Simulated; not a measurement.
This script for energies of removing a hydrogen of CH3ClF2Si, SMILES FC[SiH](F)Cl with the program's Python interface holds a mistake.

`bde.py`
```python
"""X-H bond energies of CH3ClF2Si without relaxation."""

import dft as az


def total_energy(molecule, charge=0, unpaired=0):
    calc = (
        molecule.calculation()
        .basis(gaussian="def-2SVP")
        .functional("CAM-B3LYP")
    )
    if charge:
        calc = calc.charge(charge)
    if unpaired:
        calc = calc.spin("collinear", total=unpaired)
    report = calc.run().report
    if report["published_state_doubts"]:
        print("  doubts:", report["published_state_doubts"])
    return report["free_energy_ev"]

def without(molecule, index):
    rest = az.Crystal.molecule()
    for i, site in enumerate(molecule.cartesian_sites):
        if i != index:
            rest = rest.atom(site.symbol, site.position_ang)
    return rest

system = (
    az.Crystal.molecule()
    .atom("F", (0.4838, -0.4628, 1.8784))
    .atom("C", (0.3299, 0.4351, 0.8074))
    .atom("Si", (-0.3466, -0.4437, -0.6834))
    .atom("F", (0.8431, -1.4906, -1.2088))
    .atom("Cl", (-0.6829, 0.9037, -2.1854))
    .atom("H", (1.3275, 0.8741, 0.6298))
    .atom("H", (-0.3008, 1.2549, 1.1208))
    .atom("H", (-1.5619, -1.1277, -0.4148))
)

whole = total_energy(system, 0)
hydrogen = total_energy(az.Crystal.molecule().atom("H", (0, 0, 0)), 0, 1)
print(f"E(molecule) = {whole:.5f} eV, E(H) = {hydrogen:.5f} eV")
for index in [6, 7]:
    radical = total_energy(without(system, index), 0, 1)
    print(f"H{index}: homolysis {(radical + hydrogen - whole):.3f} eV")
```

```console
$ python bde.py
Traceback (most recent call last):
  File "bde.py", line 40, in <module>
    whole = total_energy(system, 0)
  File "bde.py", line 16, in total_energy
    report = calc.run().report
             ~~~~~~~~^^
  ...
dft.GaussianBasisError: pseudopotentials/gaussian/def-2svp.bse can't be read: No such file or directory (os error 2)
$ echo $?
1
```
(Library frames cut from the traceback.)

Find the fault and give the corrected script.

The fault: the library has no basis set of that name. Mended:

```diff
--- before
+++ after
@@ -8,3 +8,3 @@
         molecule.calculation()
-        .basis(gaussian="def-2SVP")
+        .basis(gaussian="def2-SVP")
         .functional("CAM-B3LYP")
```

The mended script runs so:

```console
$ python bde.py
E(molecule) = -26909.56722 eV, E(H) = -13.54842 eV
H6: homolysis 4.634 eV
H7: homolysis 4.209 eV
```

Notes:
- Total energies depend on the basis set; only differences at equal settings carry meaning.
- The geometry is a force-field or estimated start, not a minimum of this method, and the basis set is short of its limit. All parts are taken at fixed geometry, without zero-point energy.
- Wall time of the script: 20 s on 1 thread of Arm Neoverse V1 (shared host), peak memory 0.33 GiB.
